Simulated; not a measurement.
# SiBr6: what a guessed cell relaxes into, part 3 of 4

The task: take a trial cell of SiBr6 to zero force and stress.

DFT PBE, scalar-relativistic, plane waves, PAW.

## (4) Relaxation on the finer mesh

The end of the coarse run is made exact in the group found at a tolerance of 0.06 Å and reduced to its primitive cell.

input.yaml reads:

```yaml
crystal:
  lattice:
    - [7.6217827102, 0.0, 0.0]
    - [0.0, 7.6217827102, 0.0]
    - [0.0, 0.0, 7.6217827102]
  atoms:
    - { symbol: Si, position: [0.5, 0.5, 0.5] }
    - { symbol: Br, position: [0.3443631096, 0.0, 0.0] }
    - { symbol: Br, position: [0.6556368904, 0.0, 0.0] }
    - { symbol: Br, position: [0.0, 0.3443631096, 0.0] }
    - { symbol: Br, position: [0.0, 0.6556368904, 0.0] }
    - { symbol: Br, position: [0.0, 0.0, 0.3443631096] }
    - { symbol: Br, position: [0.0, 0.0, 0.6556368904] }
basis:
  ecutwfc: 420
kpoints:
  mp_grid: { grid: [6, 6, 6] }
hamiltonian:
  xc: pbe
scf:
  occupations: { method: gaussian, width: 0.1 }
output:
  forces: true
  stress: true
  eigenvalues: true
  write_density: true
  write_potential: true
  elf: true
  volumetric_format: npy
relax:
  adjacent_minimum: "off"
  f_tol: 0.01
  max_steps: 80
  cell: { stress_tol: 0.05 }
```

The run is started by

```
$ dft run input.yaml --threads 1 --pin off --max-ram 2048MiB --backend cpu --events-out ev --progress --plain --runs-dir out
```

Standard output:

```text
Warning: RAYON_NUM_THREADS=1 ignored (pool sized by the plan → 1); use --threads N
Engine: dft, x86_64-unknown-linux-gnu
Pseudopotentials: kind: paw
Pseudopotential: Si, paw, valence charge 4, recommended cutoff 420 eV (normal), Si.paw
Pseudopotential: Br, paw, valence charge 7, recommended cutoff 420 eV (normal), Br.paw
Functional definition: PBE
  parameter kappa = 0.804
  parameter beta = 0.06672455060314922
  exchange = pbe_x(kappa = kappa, mu = beta*pi^2/3)
  correlation = pbe_c(beta = beta)
Crystal: 7 atoms, lattice volume = 442.761 Å³
Basis set: ecut = 420 eV, 8709 PW (Γ), exchange–correlation on 108×108×108 points (8 copies of the dense FFT grid, shifted against one another)
Bands: 30, of which v1, the nominal top of the filled ones, is band 23 counted from 1 (22 counted from 0)
Symmetry: 48 space group operations
Space group: Pm-3m (ITA 221), of the structure as read, at distance tolerance 7.6e-5 Å
k-points: 20 of 216
Non-local potential: Si, projectors of the file, l = 0: 2, l = 1: 2, l = 2: 2
Non-local potential: Br, projectors of the file, l = 0: 2, l = 1: 2, l = 2: 2
PAW form: soft (Blöchl's): semilocal exchange-correlation on the pseudo side does not see the compensation charge
PAW one-centre angular grid: Si, 110 points (default); XC on 64 Gauss nodes
PAW one-centre angular grid: Br, 110 points (default); XC on 64 Gauss nodes
Initial density: superposition of atomic densities (neutral atoms: chi_scale 0, normalization atom), corrected by the library's trained network
Initial wavefunctions: pseudopotential atomic-orbital guess
Functional: x = pbe(κ = 0.804, μ = 0.2195149727645171), c = pbe(β = 0.06672455060314922)
SCF iter   1: F=—  HF=-17332.200293 eV  |F-HF|=—  |Δ(HF+E_count)|=         —  Δρ=2.14e-2  dr2=1.43e1  ethr=1.77e-3  ⟨swp⟩=8.2  Hψ=3092  notcnv=0
preconditioner: auto → LDOS  [metal: Δε(μ)=0.043 eV  Ē_g=5.451 eV  σ=0.100 eV  W_gap=0.24  n_scr=56 (ndim 8)  ℏωp=10.3 eV  f_vac=0.322  D(μ)=2.22/eV (n_scr^D=6)  β→1.0]
SCF iter   2: F=—  HF=-17386.640664 eV  |F-HF|=—  |Δ(HF+E_count)|=    5.44e1  Δρ=8.76e-2  dr2=2.01e2  ethr=1.77e-3  ⟨swp⟩=13.3  Hψ=6614  notcnv=0  defer=22  recentre
SCF iter   3: F=—  HF=-17329.473032 eV  |F-HF|=—  |Δ(HF+E_count)|=    5.72e1  Δρ=8.38e-3  dr2=1.08e0  ethr=1.77e-3  ⟨swp⟩=8.5  Hψ=3251  notcnv=0  defer=2
SCF iter   4: F=—  HF=-17329.342743 eV  |F-HF|=—  |Δ(HF+E_count)|=   1.30e-1  Δρ=4.34e-3  dr2=2.52e-1  ethr=1.77e-3  ⟨swp⟩=1.9  Hψ=785  notcnv=0  defer=2
SCF iter   5: F=—  HF=-17329.314650 eV  |F-HF|=—  |Δ(HF+E_count)|=   2.81e-2  Δρ=1.60e-3  dr2=8.26e-2  ethr=5.48e-4  ⟨swp⟩=1.9  Hψ=669  notcnv=0  defer=13
SCF iter   6: F=—  HF=-17329.311503 eV  |F-HF|=—  |Δ(HF+E_count)|=   3.15e-3  Δρ=7.96e-4  dr2=1.85e-2  ethr=1.80e-4  ⟨swp⟩=1.6  Hψ=779  notcnv=0  defer=6
SCF iter   7: F=—  HF=-17329.310617 eV  |F-HF|=—  |Δ(HF+E_count)|=   8.86e-4  Δρ=3.97e-4  dr2=4.69e-3  ethr=4.01e-5  ⟨swp⟩=1.4  Hψ=609  notcnv=0  defer=6
SCF iter   8: F=—  HF=-17329.310361 eV  |F-HF|=—  |Δ(HF+E_count)|=   2.56e-4  Δρ=1.28e-4  dr2=4.54e-4  ethr=1.02e-5  ⟨swp⟩=1.2  Hψ=608  notcnv=0  defer=6
SCF iter   9: F=—  HF=-17329.310350 eV  |F-HF|=—  |Δ(HF+E_count)|=   1.10e-5  Δρ=8.95e-5  dr2=2.32e-4  ethr=9.87e-7  ⟨swp⟩=1.4  Hψ=630  notcnv=0  defer=6
SCF iter  10: F=—  HF=-17329.310328 eV  |F-HF|=—  |Δ(HF+E_count)|=   2.15e-5  Δρ=3.03e-5  dr2=2.66e-5  ethr=5.05e-7  ⟨swp⟩=1.4  Hψ=669  notcnv=0  defer=6
SCF iter  11: F=—  HF=-17329.310488 eV  |F-HF|=—  |Δ(HF+E_count)|=   1.60e-4  Δρ=3.98e-6  dr2=2.85e-7  ethr=5.79e-8  ⟨swp⟩=1.5  Hψ=679  notcnv=0  defer=6
SCF iter  12: F=-17329.310488 eV  HF=-17329.310488 eV  |F-HF|=1.42e-10  |Δ(HF+E_count)|=   6.75e-8  Δρ=5.69e-7  dr2=3.54e-9  ethr=2.17e-10  ⟨swp⟩=19.4  Hψ=5975  notcnv=0
SCF 1 converged in 12 iterations: F = -17329.310488 eV  dr2 = 3.54e-9
relax step   1: F+E_penalty+E_count = -17329.31048826 eV  Δ(F+E_penalty+E_count) = +0.000e0 eV  max|allowed force component| = 3.239e-2 eV/Å  Δτ_max = 0.0000 Å  P = +0.109 GPa  Ω = 442.761 Å³  (12 SCF iters, dr2 threshold 1.00e-7 eV, accepted)
Crystal: 7 atoms, lattice volume = 445.051 Å³
Initial density: handed on by an earlier stage of this run
Initial wavefunctions: those handed on with the density
iter 1 solved again at ethr=1.69e-6 eV; its pass at ethr=3.10e-3 eV (dr2=7.77e-4 eV) is discarded
SCF iter   1: F=—  HF=-17329.311496 eV  |F-HF|=—  |Δ(HF+E_count)|=         —  Δρ=1.97e-4  dr2=7.89e-4  ethr=1.69e-6  ⟨swp⟩=2.0  Hψ=2929  notcnv=0
preconditioner: auto → LDOS  [metal: Δε(μ)=0.044 eV  Ē_g=4.562 eV  σ=0.100 eV  W_gap=0.24  n_scr=56 (ndim 8)  ℏωp=10.3 eV  f_vac=0.333  D(μ)=28.52/eV (n_scr^D=304)  β→1.0]
SCF iter   2: F=—  HF=-17329.311448 eV  |F-HF|=—  |Δ(HF+E_count)|=   4.79e-5  Δρ=6.73e-5  dr2=9.15e-5  ethr=1.69e-6  ⟨swp⟩=1.0  Hψ=600  notcnv=0
SCF iter   3: F=—  HF=-17329.311471 eV  |F-HF|=—  |Δ(HF+E_count)|=   2.29e-5  Δρ=6.52e-5  dr2=3.98e-5  ethr=1.99e-7  ⟨swp⟩=2.0  Hψ=990  notcnv=0
SCF iter   4: F=—  HF=-17329.311605 eV  |F-HF|=—  |Δ(HF+E_count)|=   1.34e-4  Δρ=1.39e-5  dr2=4.47e-6  ethr=8.66e-8  ⟨swp⟩=2.0  Hψ=906  notcnv=0
SCF iter   5: F=—  HF=-17329.311605 eV  |F-HF|=—  |Δ(HF+E_count)|=   8.85e-9  Δρ=4.20e-6  dr2=3.28e-7  ethr=9.71e-9  ⟨swp⟩=1.9  Hψ=651  notcnv=0
SCF iter   6: F=-17329.311605 eV  HF=-17329.311605 eV  |F-HF|=2.52e-9  |Δ(HF+E_count)|=  5.31e-10  Δρ=6.84e-7  dr2=6.02e-9  ethr=1.43e-10  ⟨swp⟩=11.8  Hψ=4939  notcnv=0
SCF 2 converged in 6 iterations: F = -17329.311605 eV  dr2 = 6.02e-9
relax step   2: F+E_penalty+E_count = -17329.31160488 eV  Δ(F+E_penalty+E_count) = -1.117e-3 eV  max|allowed force component| = 3.196e-3 eV/Å  Δτ_max = 0.0006 Å  P = +0.067 GPa  Ω = 445.051 Å³  energy of the carried Pulay correction = -7.538e-5 eV  (6 SCF iters, dr2 threshold 6.56e-8 eV, accepted)
Crystal: 7 atoms, lattice volume = 452.587 Å³
Basis set: ecut = 420 eV, 8829 PW (Γ), exchange–correlation on 108×108×108 points (8 copies of the dense FFT grid, shifted against one another)
iter 1 solved again at ethr=3.44e-6 eV; its pass at ethr=3.10e-3 eV (dr2=1.58e-3 eV) is discarded
SCF iter   1: F=—  HF=-17329.313352 eV  |F-HF|=—  |Δ(HF+E_count)|=         —  Δρ=4.87e-4  dr2=1.58e-3  ethr=3.44e-6  ⟨swp⟩=2.2  Hψ=3418  notcnv=0
preconditioner: auto → LDOS  [metal: Δε(μ)=0.031 eV  Ē_g=4.542 eV  σ=0.100 eV  W_gap=0.17  n_scr=56 (ndim 8)  ℏωp=10.2 eV  f_vac=0.340  D(μ)=28.79/eV (n_scr^D=304)  β→1.0]
SCF iter   2: F=—  HF=-17329.313211 eV  |F-HF|=—  |Δ(HF+E_count)|=   1.41e-4  Δρ=2.46e-4  dr2=7.35e-4  ethr=3.44e-6  ⟨swp⟩=2.0  Hψ=973  notcnv=0
SCF iter   3: F=—  HF=-17329.313038 eV  |F-HF|=—  |Δ(HF+E_count)|=   1.73e-4  Δρ=7.68e-5  dr2=5.44e-5  ethr=1.60e-6  ⟨swp⟩=2.0  Hψ=907  notcnv=0
SCF iter   4: F=—  HF=-17329.313054 eV  |F-HF|=—  |Δ(HF+E_count)|=   1.61e-5  Δρ=1.75e-5  dr2=4.40e-6  ethr=1.18e-7  ⟨swp⟩=2.6  Hψ=1038  notcnv=0
SCF iter   5: F=—  HF=-17329.313197 eV  |F-HF|=—  |Δ(HF+E_count)|=   1.43e-4  Δρ=5.98e-6  dr2=4.33e-7  ethr=9.56e-9  ⟨swp⟩=2.2  Hψ=888  notcnv=0
SCF iter   6: F=-17329.313198 eV  HF=-17329.313198 eV  |F-HF|=9.20e-9  |Δ(HF+E_count)|=   2.36e-7  Δρ=9.99e-7  dr2=9.68e-9  ethr=2.43e-11  ⟨swp⟩=10.0  Hψ=5158  notcnv=0
SCF 3 converged in 6 iterations: F = -17329.313198 eV  dr2 = 9.68e-9
relax step   3: F+E_penalty+E_count = -17329.31319755 eV  Δ(F+E_penalty+E_count) = -1.593e-3 eV  max|allowed force component| = 2.215e-2 eV/Å  Δτ_max = 0.0056 Å  P = -0.001 GPa  Ω = 452.587 Å³  energy of the carried Pulay correction = -3.208e-4 eV  (6 SCF iters, dr2 threshold 1.12e-8 eV, accepted)
Crystal: 7 atoms, lattice volume = 455.469 Å³
Basis set: ecut = 420 eV, 8925 PW (Γ), exchange–correlation on 108×108×108 points (8 copies of the dense FFT grid, shifted against one another)
iter 1 solved again at ethr=7.35e-6 eV; its pass at ethr=3.10e-3 eV (dr2=3.38e-3 eV) is discarded
SCF iter   1: F=—  HF=-17329.313496 eV  |F-HF|=—  |Δ(HF+E_count)|=         —  Δρ=3.79e-4  dr2=3.29e-3  ethr=7.35e-6  ⟨swp⟩=2.7  Hψ=2915  notcnv=0
preconditioner: auto → LDOS  [metal: Δε(μ)=0.023 eV  Ē_g=4.548 eV  σ=0.100 eV  W_gap=0.13  n_scr=56 (ndim 8)  ℏωp=10.1 eV  f_vac=0.340  D(μ)=28.91/eV (n_scr^D=304)  β→1.0]
SCF iter   2: F=—  HF=-17329.313261 eV  |F-HF|=—  |Δ(HF+E_count)|=   2.36e-4  Δρ=1.48e-4  dr2=2.25e-4  ethr=7.14e-6  ⟨swp⟩=1.0  Hψ=600  notcnv=0
SCF iter   3: F=—  HF=-17329.313251 eV  |F-HF|=—  |Δ(HF+E_count)|=   9.56e-6  Δρ=1.14e-4  dr2=1.90e-4  ethr=4.90e-7  ⟨swp⟩=2.0  Hψ=1002  notcnv=0
SCF iter   4: F=—  HF=-17329.313227 eV  |F-HF|=—  |Δ(HF+E_count)|=   2.44e-5  Δρ=5.50e-5  dr2=5.54e-5  ethr=4.14e-7  ⟨swp⟩=1.0  Hψ=600  notcnv=0
SCF iter   5: F=—  HF=-17329.313227 eV  |F-HF|=—  |Δ(HF+E_count)|=   6.26e-9  Δρ=8.50e-6  dr2=1.16e-6  ethr=1.21e-7  ⟨swp⟩=2.2  Hψ=963  notcnv=0
SCF iter   6: F=—  HF=-17329.313380 eV  |F-HF|=—  |Δ(HF+E_count)|=   1.53e-4  Δρ=1.72e-6  dr2=3.25e-8  ethr=2.53e-9  ⟨swp⟩=1.9  Hψ=737  notcnv=0
SCF iter   7: F=-17329.313380 eV  HF=-17329.313380 eV  |F-HF|=2.56e-9  |Δ(HF+E_count)|=   1.09e-9  Δρ=4.45e-7  dr2=5.55e-9  ethr=6.67e-11  ⟨swp⟩=10.7  Hψ=4549  notcnv=0
SCF 4 converged in 7 iterations: F = -17329.313380 eV  dr2 = 5.55e-9
relax step   4: F+E_penalty+E_count = -17329.31338022 eV  Δ(F+E_penalty+E_count) = -1.827e-4 eV  max|allowed force component| = 4.675e-3 eV/Å  Δτ_max = 0.0036 Å  P = -0.001 GPa  Ω = 455.469 Å³  energy of the carried Pulay correction = -4.136e-4 eV  (7 SCF iters, dr2 threshold 3.07e-8 eV, accepted)
Initial wavefunctions: pseudopotential atomic-orbital guess (no wavefunctions were taken with the density)
iter 1 solved again at ethr=4.91e-6 eV; its pass at ethr=3.10e-3 eV (dr2=2.26e-3 eV) is discarded
SCF iter   1: F=—  HF=-17329.313609 eV  |F-HF|=—  |Δ(HF+E_count)|=         —  Δρ=9.78e-6  dr2=8.30e-8  ethr=4.91e-6  ⟨swp⟩=3.2  Hψ=4387  notcnv=0
eigensolver tolerance schedule: the retry pair's looser diagonalisation over-reported the residual by 27203.85 of it (diagonalisation noise at an unbounded share of the residual, at the tolerance the schedule requests for it); recorded, not acted on — ethr = c·dr2/N_el stays at c = 1.0e-1
preconditioner: auto → LDOS  [metal: Δε(μ)=0.035 eV  Ē_g=4.554 eV  σ=0.100 eV  W_gap=0.19  n_scr=56 (ndim 8)  ℏωp=10.1 eV  f_vac=0.340  D(μ)=28.77/eV (n_scr^D=304)  β→1.0]
SCF iter   2: F=—  HF=-17329.313775 eV  |F-HF|=—  |Δ(HF+E_count)|=   1.66e-4  Δρ=3.27e-6  dr2=7.40e-8  ethr=1.81e-10  ⟨swp⟩=4.0  Hψ=1866  notcnv=0
SCF iter   3: F=—  HF=-17329.313775 eV  |F-HF|=—  |Δ(HF+E_count)|=   1.20e-8  Δρ=1.02e-6  dr2=3.68e-9  ethr=1.61e-10  ⟨swp⟩=2.1  Hψ=1054  notcnv=0
SCF iter   4: F=—  HF=-17329.313775 eV  |F-HF|=—  |Δ(HF+E_count)|=   4.17e-9  Δρ=4.90e-7  dr2=2.76e-9  ethr=8.01e-12  ⟨swp⟩=2.0  Hψ=940  notcnv=0
SCF iter   5: F=—  HF=-17329.313775 eV  |F-HF|=—  |Δ(HF+E_count)|=  5.82e-10  Δρ=7.65e-8  dr2=1.12e-10  ethr=6.00e-12  ⟨swp⟩=2.0  Hψ=906  notcnv=0
SCF iter   6: F=-17329.313775 eV  HF=-17329.313775 eV  |F-HF|=4.73e-11  |Δ(HF+E_count)|=  2.18e-11  Δρ=4.66e-8  dr2=4.96e-11  ethr=1.00e-12  ⟨swp⟩=8.7  Hψ=3343  notcnv=0
SCF 5 converged in 6 iterations: F = -17329.313775 eV  dr2 = 4.96e-11
relax step   5: F+E_penalty+E_count = -17329.31377484 eV  Δ(F+E_penalty+E_count) = -3.946e-4 eV  max|allowed force component| = 4.797e-3 eV/Å  Δτ_max = 0.0000 Å  P = -0.001 GPa  Ω = 455.469 Å³  stress off target by 1.38e-3 GPa  SCF on the basis re-selected at this cell (its energy is not comparable with the rows above)  (6 SCF iters)
basis re-selected at this cell: Δ(F+E_penalty+E_count) = -3.946e-4 eV, ΔP = -0.001 GPa vs the last step (what re-selecting the basis moved, of the pressure what is left beyond the Pulay correction that the steps carried, after the strain that the cell walked since its last selection, with what the two solves' SCF thresholds leave and, on support functions, any second-order correction that the steps lacked; it is no measure of the basis error at this ecutwfc). This SCF's stress stands 1.38e-3 GPa from its target on what of the cell is left free (relax.cell.stress_tol is 5.00e-2 GPa) and its largest allowed force component is 4.80e-3 eV/Å (relax.f_tol is 1.00e-2 eV/Å): within both
WARN: The input density's exchange-correlation potential varies sharply where the density is thin. Do not read a vacuum level from v_tot or v_xc, or from such a field of the output density. On a cell that repeats whose density bears no net charge and no dipole along the vacuum's axis use v_es (v_loc + v_h of the components); under efield.dipole_correction with no amplitude use v_es + v_field, which holds any external_charges[].barrier, or the levels of the report's work_function block, which leave it out; under a non-zero efield.amplitude the vacuum is tilted and has no level; on a cell that repeats and bears such a dipole with no correction it is tilted too, and efield.dipole_correction with no amplitude gives each side of its ramp a level where efield: is served; in a cell that repeats whose density bears a net charge (total_charge, or a fill off its count) it is curved and has none; of a slab under crystal.periodic whose density bears no net charge use v_es, which has a level on each side, short of where the two are joined; of another it falls or rises all the way out and has none; of a slab beside external_charges read slab_vacuum_level instead, which it has where they leave it neutral. The grid or the basis barely resolves most such structure, and the values can differ between equally converged runs; as a rule a tighter scf.convergence.dr2_threshold does not remove it. Where the density itself ripples (under the LDA too) a higher basis.ecutwfc lessens it. The files hold the spikes' plane waves up to the density's cutoff. Files: v_tot and the like, and their columns of v_z.tsv (output.write_potential); v_xc and the like, and their columns of v_comp_z.tsv (output.write_potential_components); where files of the output density stand in their place, no point of their own thin density is over the threshold below, and this is of outcome.potential() and, of a run that writes arrays (npy), the arrays of these names. Measured: with its Gaussian average of σ = 0.25 Å subtracted twice, the exchange-correlation potential is over 0.1 eV at 4821 of the grid points where the equally averaged density (valence and model cores) is under 1e-3 e/Å³, and 2.23 eV at the most among them, at an averaged density of 2.6e-4 e/Å³. See output.write_potential in the manual, Limitations
SCF converged after 6 iterations
Free energy (F): -17329.313775 eV
Harris-Foulkes:  -17329.313775 eV  (|F-HF|=4.73e-11)
Internal energy: -17329.169927 eV  (E = F + TS)
E sigma→0 (E₀):  -17329.241851 eV
Entropy (-TS):   -0.143848 eV (-20.550 meV/atom)
Fermi energy:    -1.248644 eV
--- Per-component energies (eV) ---
  E_band       = -326.334087
  E_kinetic    = 822.599377
  E_local      = -2633.005636  (includes V_loc(G=0)·N_el)
  E_nonlocal   = 447.444817
  E_hartree    = 878.638230
  E_xc         = -1627.165232
  E_vxc        = -648.192033  (∫ρ·V_xc dr)
  E_paw        = -13992.828095  (= ΣΔE_a)
  E_vpaw       = -72.456944  (= ΣTr[D̂ρ^β])
  E_aug_tail   = 0.000009  (compensation charges beyond the density's cutoff)
  E_ewald      = -1224.853397
  E_smearing   = -0.143848  (= −TS)
  E_closure    = -0.000000  (closes the sum)
  Σ components = -17329.313775   (vs F -17329.313775, Δ=0.00e0)
--- Forces (eV/Å), atoms counted from 1 ---
  atom   1  Si     0.00000000    -0.00000000    -0.00000000
  atom   2  Br     0.00479714     0.00000000    -0.00000000
  atom   3  Br    -0.00479714    -0.00000000     0.00000000
  atom   4  Br     0.00000000     0.00479714    -0.00000000
  atom   5  Br    -0.00000000    -0.00479714     0.00000000
  atom   6  Br     0.00000000    -0.00000000     0.00479714
  atom   7  Br    -0.00000000     0.00000000    -0.00479714
  max |Σ_I F_I| component: 4.34e-18 eV/Å
--- Stress (GPa, compression-positive) ---
       -0.001378       0.000000      -0.000000
        0.000000      -0.001378      -0.000000
       -0.000000      -0.000000      -0.001378
  P = ⅓ Tr σ = -0.0014 GPa (-0.014 kbar)
--- Band table (eV; the first three rows and the last of 20) ---
  k-point 0: bands = ["-17.2235", "-17.0561", "-17.0561", "-14.7422", "-14.7422", "-14.7422", "-8.2266", "-6.9168", "-5.7390", "-5.7390", "-4.3234", "-4.3234", "-4.3234", "-4.0870", "-4.0870", "-4.0870", "-2.9791", "-2.9791", "-2.9791", "-1.8068", "-1.8068", "-1.8068", "-1.1838", "-1.1838", "-1.1838", "-0.3620", "-0.3620", "-0.3620", "2.6721", "4.0925"]
  k-point 1: bands = ["-17.2143", "-17.0662", "-17.0561", "-14.7422", "-14.7422", "-14.7419", "-8.2266", "-6.8605", "-5.8330", "-5.7390", "-4.3182", "-4.3182", "-4.2863", "-4.1184", "-4.1184", "-4.0883", "-2.9788", "-2.8946", "-2.8946", "-1.8886", "-1.8886", "-1.8068", "-1.1965", "-1.1848", "-1.1848", "-0.3842", "-0.3382", "-0.3382", "2.7951", "4.1202"]
  k-point 2: bands = ["-17.1906", "-17.0916", "-17.0561", "-14.7422", "-14.7422", "-14.7412", "-8.2265", "-6.7105", "-6.0507", "-5.7389", "-4.3028", "-4.3028", "-4.2198", "-4.1804", "-4.1804", "-4.0908", "-2.9784", "-2.6836", "-2.6836", "-2.0965", "-2.0965", "-1.8068", "-1.2222", "-1.1869", "-1.1869", "-0.4262", "-0.2944", "-0.2944", "3.1323", "4.0409"]
  k-point 19: bands = ["-17.1108", "-17.1108", "-17.1108", "-14.9890", "-14.6192", "-14.6192", "-8.2250", "-6.1835", "-6.1835", "-6.1835", "-4.5712", "-4.5712", "-4.5712", "-3.7936", "-3.7936", "-3.7936", "-2.4976", "-2.4976", "-2.4976", "-2.2594", "-2.2594", "-2.2594", "-1.9154", "-1.1992", "-1.1992", "-1.1992", "0.3458", "0.3458", "4.2089", "4.5245"]
--- Relaxed structure (4 steps of the walk, 4 accepted, 1 SCFs on fresh bases) ---
  F+E_penalty+E_count = -17329.31377484 eV   max|allowed force component| = 4.797e-3 eV/Å   (the final SCF, on the basis selected at the relaxed cell)
  cell:  # Å, volume = 455.4685 Å³
    - [7.694010827158744, -1.4685215825952672e-33, 8.66668474974256e-34]
    - [-1.4685215825952672e-33, 7.694010827158744, -6.419766481290786e-35]
    - [8.345696425678021e-34, -6.419766481290786e-35, 7.694010827158744]
  atoms:
    - { symbol: Si, position: [0.5, 0.5, 0.5] }
    - { symbol: Br, position: [0.34564468594933134, 7.518953412355593e-20, 8.331813240718335e-20] }
    - { symbol: Br, position: [0.6543553140506687, 7.518953412355594e-20, 8.331813240718329e-20] }
    - { symbol: Br, position: [2.845009399269673e-20, 0.34564468594933134, 8.331813240718333e-20] }
    - { symbol: Br, position: [2.845009399269681e-20, 0.6543553140506687, 8.33181324071833e-20] }
    - { symbol: Br, position: [2.8450093992696774e-20, 7.518953412355561e-20, 0.34564468594933134] }
    - { symbol: Br, position: [2.845009399269678e-20, 7.518953412355565e-20, 0.6543553140506687] }
```

It took 56 s on 1 thread of Intel Xeon 6975P-C (Granite Rapids), shared host; peak memory 0.7 GiB.

The steps of the relaxation:

```csv
step,E - E(step 1) (eV/cell),largest force component (eV/Å),pressure (GPa),volume (Å³)
1,0.0000,0.0324,0.11,442.76
2,-0.0011,0.0032,0.07,445.05
3,-0.0027,0.0222,0.00,452.59
4,-0.0029,0.0047,0.00,455.47
5,-0.0033,0.0048,0.00,455.47
```

Step 1 is the start. Step 5 repeats the geometry before it on a plane-wave basis chosen anew for that cell, so its energy need not be comparable with the rows above.

|  | before | after | change |
| --- | --- | --- | --- |
| a (Å) | 7.622 | 7.694 | +0.9 % |
| b (Å) | 7.622 | 7.694 | +0.9 % |
| c (Å) | 7.622 | 7.694 | +0.9 % |
| volume (Å³/atom) | 63.25 | 65.07 | +2.9 % |
| shortest distance (Å) | 2.372 | 2.375 | +0.1 % |
| space group (0.01 Å) | Pm-3m | Pm-3m | same |

The run keeps the 48 symmetry operations of the start, so it could not have lowered the symmetry.

Density in a lattice plane of the grid's cell (edges 7.69 and 7.69 Å, at 0.000 of the third edge), which holds Br.

Ten even steps from ' ' (0.00 e/Å³) to '@' (1.21 e/Å³):
```
          ::**%%####%%++==++%%####%%**::        
          ..--**%%%%++::::::++%%%%**--..        
            ..::--::....  ....::--::..          
::::..                                      ..::
##**==::                                  ::==**
--##@@==..                              ..==@@##
  ++@@++..                              ..++@@++
==##%%==..                              ..==%%##
##**==::                                  ::==**
++==::..                                  ..::==
##**==::                                  ::==**
==##%%==..                              ..==%%##
  ++@@++..                              ..++@@++
--##@@==..                              ..==@@##
##**==::                                  ::==**
::::..                                      ..::
            ..::--::....  ....::--::..          
          ..--**%%%%++::::::++%%%%**--..        
          ::**%%####%%++==++%%####%%**::        
          --##++  ::****++****::  ++##--        
```
Columns run along the first of these edges and rows up along the second, over one cell in 24 and 20 even steps from the bottom left corner. Atoms in the plane (fractional): Br at (0.35, 0.00), Br at (0.65, 0.00), Br at (0.00, 0.35), Br at (0.00, 0.65).

ELF in the same plane.

Values, 12 rows by 12 columns:
```
0.02 0.02 0.25 0.83 0.82 0.80 0.44 0.80 0.82 0.83 0.25 0.02
0.32 0.25 0.05 0.51 0.85 0.63 0.13 0.63 0.85 0.51 0.05 0.25
0.60 0.83 0.51 0.03 0.19 0.17 0.02 0.17 0.19 0.03 0.51 0.83
0.04 0.82 0.85 0.19 0.01 0.01 0.00 0.01 0.01 0.19 0.85 0.82
0.25 0.80 0.63 0.17 0.01 0.00 0.00 0.00 0.01 0.17 0.63 0.80
0.66 0.44 0.13 0.02 0.00 0.00 0.00 0.00 0.00 0.02 0.13 0.44
0.25 0.80 0.63 0.17 0.01 0.00 0.00 0.00 0.01 0.17 0.63 0.80
0.04 0.82 0.85 0.19 0.01 0.01 0.00 0.01 0.01 0.19 0.85 0.82
0.60 0.83 0.51 0.03 0.19 0.17 0.02 0.17 0.19 0.03 0.51 0.83
0.32 0.25 0.05 0.51 0.85 0.63 0.13 0.63 0.85 0.51 0.05 0.25
0.02 0.02 0.25 0.83 0.82 0.80 0.44 0.80 0.82 0.83 0.25 0.02
0.02 0.02 0.32 0.60 0.04 0.25 0.66 0.25 0.04 0.60 0.32 0.02
```
Columns run along the first of these edges and rows up along the second, over one cell in 12 and 12 even steps from the bottom left corner. Atoms in the plane (fractional): Br at (0.35, 0.00), Br at (0.65, 0.00), Br at (0.00, 0.35), Br at (0.00, 0.65).

Both are smooth fields of the valence electrons: close to the nuclei they are not physical.

Outside the cores ELF peaks at 0.93 beside Br, off the lines to its neighbours, 0.9 Å from Br; 0.90 in the shell around Si, 1.0 Å from Si; 0.72 in the shell around Br, 0.9 Å from Br.

(Continued in part 4 of 4.)
